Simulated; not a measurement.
# AsPt: what a guessed cell relaxes into, part 4 of 4

The task: take a trial cell of AsPt to zero force and stress, then test the end with a random kick.

DFT PBE, scalar-relativistic, plane waves, PAW. Earlier steps stand in the parts before.

## (9) Final relaxation (after the kick)

File input.yaml:

```yaml
crystal:
  lattice:
    - [3.1753474123, 0.0, 0.0]
    - [0.0, 3.1572714595, 0.0]
    - [-0.0359939759, 0.0, 3.3423821189]
  atoms:
    - { symbol: As, position: [0.4889273007, 0.0, 0.5168923859] }
    - { symbol: Pt, position: [0.0110726993, 0.5, 0.983107614] }
basis:
  ecutwfc: 420
kpoints:
  mp_grid: { grid: [18, 18, 16] }
hamiltonian:
  xc: pbe
scf:
  occupations: { method: gaussian, width: 0.1 }
output:
  forces: true
  stress: true
  eigenvalues: true
  write_density: true
  write_potential: true
  elf: true
  volumetric_format: npy
relax:
  adjacent_minimum: "off"
  f_tol: 0.01
  max_steps: 80
  cell: { stress_tol: 0.05 }
```

Run with:

```console
dft run input.yaml --threads 1 --pin off --max-ram 2048MiB --backend cpu --events-out ev --progress --plain --runs-dir out
```

The program printed:

```text
Warning: RAYON_NUM_THREADS=1 ignored (pool sized by the plan → 1); use --threads N
Engine: dft, aarch64-unknown-linux-gnu
Pseudopotentials: kind: paw
Pseudopotential: As, paw, valence charge 15, recommended cutoff 420 eV (normal), As.paw
Pseudopotential: Pt, paw, valence charge 18, recommended cutoff 420 eV (normal), Pt.paw
Functional definition: PBE
  parameter kappa = 0.804
  parameter beta = 0.06672455060314922
  exchange = pbe_x(kappa = kappa, mu = beta*pi^2/3)
  correlation = pbe_c(beta = beta)
Crystal: 2 atoms, lattice volume = 33.509 Å³
Basis set: ecut = 420 eV, 663 PW (Γ), exchange–correlation on 48×48×48 points (8 copies of the dense FFT grid, shifted against one another)
Bands: 21, of which v1, the nominal top of the filled ones, is band 17 counted from 1 (16 counted from 0)
Symmetry: 2 space group operations
Space group: Pm (ITA 6), of the structure as read, at distance tolerance 3.2e-5 Å
k-points: 1460 of 5184 (time reversal used)
Non-local potential: As, projectors of the file, l = 0: 2, l = 1: 2, l = 2: 3, l = 3: 1
Non-local potential: Pt, projectors of the file, l = 0: 3, l = 1: 2, l = 2: 2, l = 3: 1
PAW form: soft (Blöchl's): semilocal exchange-correlation on the pseudo side does not see the compensation charge
PAW one-centre angular grid: As, 590 points (default); XC on 64 Gauss nodes
PAW one-centre angular grid: Pt, 590 points (default); XC on 64 Gauss nodes
Initial density: superposition of atomic densities (neutral atoms: chi_scale 0, normalization atom), corrected by the library's trained network
Initial wavefunctions: pseudopotential atomic-orbital guess
Functional: x = pbe(κ = 0.804, μ = 0.2195149727645171), c = pbe(β = 0.06672455060314922)
SCF iter   1: F=—  HF=-17379.164857 eV  |F-HF|=—  |Δ(HF+E_count)|=         —  Δρ=3.69e-3  dr2=7.01e-3  ethr=1.77e-3  ⟨swp⟩=4.9  Hψ=127686  notcnv=0
preconditioner: auto → none  [metal: Δε(μ)=0.001 eV  Ē_g=9.781 eV  σ=0.100 eV  W_gap=0.00  n_scr=8 (ndim 8)  ℏωp=24.8 eV  f_vac=0.000  D(μ)=1.03/eV (n_scr^D=6)  sad-step TF]
SCF iter   2: F=—  HF=-17379.165689 eV  |F-HF|=—  |Δ(HF+E_count)|=   8.32e-4  Δρ=2.69e-3  dr2=4.36e-3  ethr=2.12e-5  ⟨swp⟩=1.7  Hψ=45747  notcnv=0
SCF iter   3: F=—  HF=-17379.165015 eV  |F-HF|=—  |Δ(HF+E_count)|=   6.73e-4  Δρ=4.96e-4  dr2=1.42e-4  ethr=1.32e-5  ⟨swp⟩=1.5  Hψ=31830  notcnv=0
SCF iter   4: F=—  HF=-17379.165005 eV  |F-HF|=—  |Δ(HF+E_count)|=   1.04e-5  Δρ=1.59e-4  dr2=1.36e-5  ethr=4.31e-7  ⟨swp⟩=2.0  Hψ=40890  notcnv=0
SCF iter   5: F=—  HF=-17379.164991 eV  |F-HF|=—  |Δ(HF+E_count)|=   1.36e-5  Δρ=2.86e-5  dr2=1.77e-7  ethr=4.13e-8  ⟨swp⟩=2.0  Hψ=48536  notcnv=0
SCF iter   6: F=-17379.164991 eV  HF=-17379.164991 eV  |F-HF|=1.00e-9  |Δ(HF+E_count)|=   1.81e-8  Δρ=8.41e-6  dr2=9.84e-9  ethr=3.03e-10  ⟨swp⟩=8.6  Hψ=194313  notcnv=0
SCF 1 converged in 6 iterations: F = -17379.164991 eV  dr2 = 9.84e-9
relax step   1: F+E_penalty+E_count = -17379.16499122 eV  Δ(F+E_penalty+E_count) = +0.000e0 eV  max|allowed force component| = 4.483e-3 eV/Å  Δτ_max = 0.0000 Å  P = +0.486 GPa  Ω = 33.509 Å³  (6 SCF iters, dr2 threshold 1.00e-7 eV, accepted)
Crystal: 2 atoms, lattice volume = 33.782 Å³
Basis set: ecut = 420 eV, 667 PW (Γ), exchange–correlation on 48×48×48 points (8 copies of the dense FFT grid, shifted against one another)
Initial density: handed on by an earlier stage of this run
Initial wavefunctions: those handed on with the density
iter 1 solved again at ethr=1.06e-6 eV; its pass at ethr=3.10e-3 eV (dr2=3.50e-4 eV) is discarded
SCF iter   1: F=—  HF=-17379.165361 eV  |F-HF|=—  |Δ(HF+E_count)|=         —  Δρ=9.64e-4  dr2=3.98e-4  ethr=1.06e-6  ⟨swp⟩=2.0  Hψ=170055  notcnv=0
preconditioner: auto → none  [metal: Δε(μ)=0.003 eV  Ē_g=9.740 eV  σ=0.100 eV  W_gap=0.02  n_scr=8 (ndim 8)  ℏωp=24.7 eV  f_vac=0.000  D(μ)=1.00/eV (n_scr^D=6)]
SCF iter   2: F=—  HF=-17379.165301 eV  |F-HF|=—  |Δ(HF+E_count)|=   6.01e-5  Δρ=3.91e-4  dr2=5.25e-5  ethr=1.06e-6  ⟨swp⟩=1.1  Hψ=30785  notcnv=0
SCF iter   3: F=—  HF=-17379.165283 eV  |F-HF|=—  |Δ(HF+E_count)|=   1.79e-5  Δρ=7.26e-5  dr2=2.05e-6  ethr=1.59e-7  ⟨swp⟩=1.1  Hψ=30826  notcnv=0
iter 4 did not close the SCF: its close was put off for the readings that it lacked (scf_convergence_deferred on its scf_iter line)
SCF iter   4: F=-17379.165283 eV  HF=-17379.165283 eV  |F-HF|=7.68e-9  |Δ(HF+E_count)|=   2.77e-7  Δρ=1.26e-5  dr2=1.80e-8  ethr=6.22e-9  ⟨swp⟩=2.0  Hψ=48467  notcnv=0
iter 5 did not close the SCF: its close was put off for the readings that it lacked (scf_convergence_deferred on its scf_iter line)
SCF iter   5: F=-17379.165283 eV  HF=-17379.165283 eV  |F-HF|=2.39e-9  |Δ(HF+E_count)|=   2.84e-9  Δρ=4.55e-6  dr2=1.69e-9  ethr=5.45e-11  ⟨swp⟩=2.0  Hψ=48438  notcnv=0
SCF iter   6: F=-17379.165283 eV  HF=-17379.165283 eV  |F-HF|=4.00e-11  |Δ(HF+E_count)|=   2.58e-9  Δρ=7.66e-7  dr2=5.33e-11  ethr=5.13e-12  ⟨swp⟩=4.3  Hψ=150528  notcnv=0
SCF 2 converged in 6 iterations: F = -17379.165283 eV  dr2 = 5.33e-11
relax step   2: F+E_penalty+E_count = -17379.16528281 eV  Δ(F+E_penalty+E_count) = -2.916e-4 eV  max|allowed force component| = 1.954e-2 eV/Å  Δτ_max = 0.0023 Å  P = -0.700 GPa  Ω = 33.782 Å³  energy of the carried Pulay correction = -7.730e-5 eV  (6 SCF iters, dr2 threshold 2.00e-7 eV, accepted)
Crystal: 2 atoms, lattice volume = 33.679 Å³
iter 1 solved again at ethr=4.98e-7 eV; its pass at ethr=3.10e-3 eV (dr2=1.64e-4 eV) is discarded
SCF iter   1: F=—  HF=-17379.165950 eV  |F-HF|=—  |Δ(HF+E_count)|=         —  Δρ=5.19e-4  dr2=6.85e-5  ethr=4.98e-7  ⟨swp⟩=2.4  Hψ=160592  notcnv=0
preconditioner: auto → none  [metal: Δε(μ)=0.002 eV  Ē_g=9.759 eV  σ=0.100 eV  W_gap=0.01  n_scr=8 (ndim 8)  ℏωp=24.8 eV  f_vac=0.000  D(μ)=1.00/eV (n_scr^D=6)]
SCF iter   2: F=—  HF=-17379.165934 eV  |F-HF|=—  |Δ(HF+E_count)|=   1.54e-5  Δρ=2.30e-4  dr2=1.04e-5  ethr=2.08e-7  ⟨swp⟩=1.0  Hψ=30661  notcnv=0
SCF iter   3: F=—  HF=-17379.165933 eV  |F-HF|=—  |Δ(HF+E_count)|=   8.42e-7  Δρ=3.68e-5  dr2=3.99e-7  ethr=3.14e-8  ⟨swp⟩=1.0  Hψ=30735  notcnv=0
iter 4 did not close the SCF: its close was put off for the readings that it lacked (scf_convergence_deferred on its scf_iter line)
SCF iter   4: F=-17379.165933 eV  HF=-17379.165933 eV  |F-HF|=4.05e-9  |Δ(HF+E_count)|=   8.34e-8  Δρ=7.09e-6  dr2=7.03e-9  ethr=1.21e-9  ⟨swp⟩=2.0  Hψ=48984  notcnv=0
iter 5 did not close the SCF: its close was put off for the readings that it lacked (scf_convergence_deferred on its scf_iter line)
SCF iter   5: F=-17379.165933 eV  HF=-17379.165933 eV  |F-HF|=2.11e-10  |Δ(HF+E_count)|=  1.35e-10  Δρ=1.89e-6  dr2=3.77e-10  ethr=2.13e-11  ⟨swp⟩=2.0  Hψ=48889  notcnv=0
SCF iter   6: F=-17379.165933 eV  HF=-17379.165933 eV  |F-HF|=2.91e-11  |Δ(HF+E_count)|=  2.80e-10  Δρ=5.69e-7  dr2=2.30e-11  ethr=1.14e-12  ⟨swp⟩=4.1  Hψ=149288  notcnv=0
SCF 3 converged in 6 iterations: F = -17379.165933 eV  dr2 = 2.30e-11
relax step   3: F+E_penalty+E_count = -17379.16593326 eV  Δ(F+E_penalty+E_count) = -6.505e-4 eV  max|allowed force component| = 1.392e-2 eV/Å  Δτ_max = 0.0004 Å  P = -0.237 GPa  Ω = 33.679 Å³  energy of the carried Pulay correction = -4.821e-5 eV  (6 SCF iters, dr2 threshold 2.00e-7 eV, accepted)
Crystal: 2 atoms, lattice volume = 33.598 Å³
Basis set: ecut = 420 eV, 657 PW (Γ), exchange–correlation on 48×48×48 points (8 copies of the dense FFT grid, shifted against one another)
```

It took 5 min on 1 thread of Arm Neoverse V2, shared host.

Time ran out before the run ended; nothing from it is used below.

## (10) Results

This closing draws on all 4 parts. Changes of volume or cell count from the first structure of part 1.

| quantity | value |
| --- | --- |
| symmetry at the first end (tolerance 0.05 Å) | space group Pm-3m (No. 221) |
| conventional cell | a = 3.222 Å, b = 3.222 Å, c = 3.222 Å, α = 90.00°, β = 90.00°, γ = 90.00° |
| volume | 16.72 Å³/atom |
| energy over the elements | 0.00 eV/atom |
| gap on the mesh | none (metal) |

What this shows: The symmetry goes from space group P4/mmm (No. 123) to space group Pm-3m (No. 221) (read at 0.05 Å; 0.001 Å gives P4/mmm (No. 123)), and the volume per atom shrinks by 15.5 % from the first guess. The formation energy of this structure is too near zero to say whether it is bound against the elements. The kick test gives no clear verdict at this accuracy. The runs treat Pt without spin-orbit coupling.
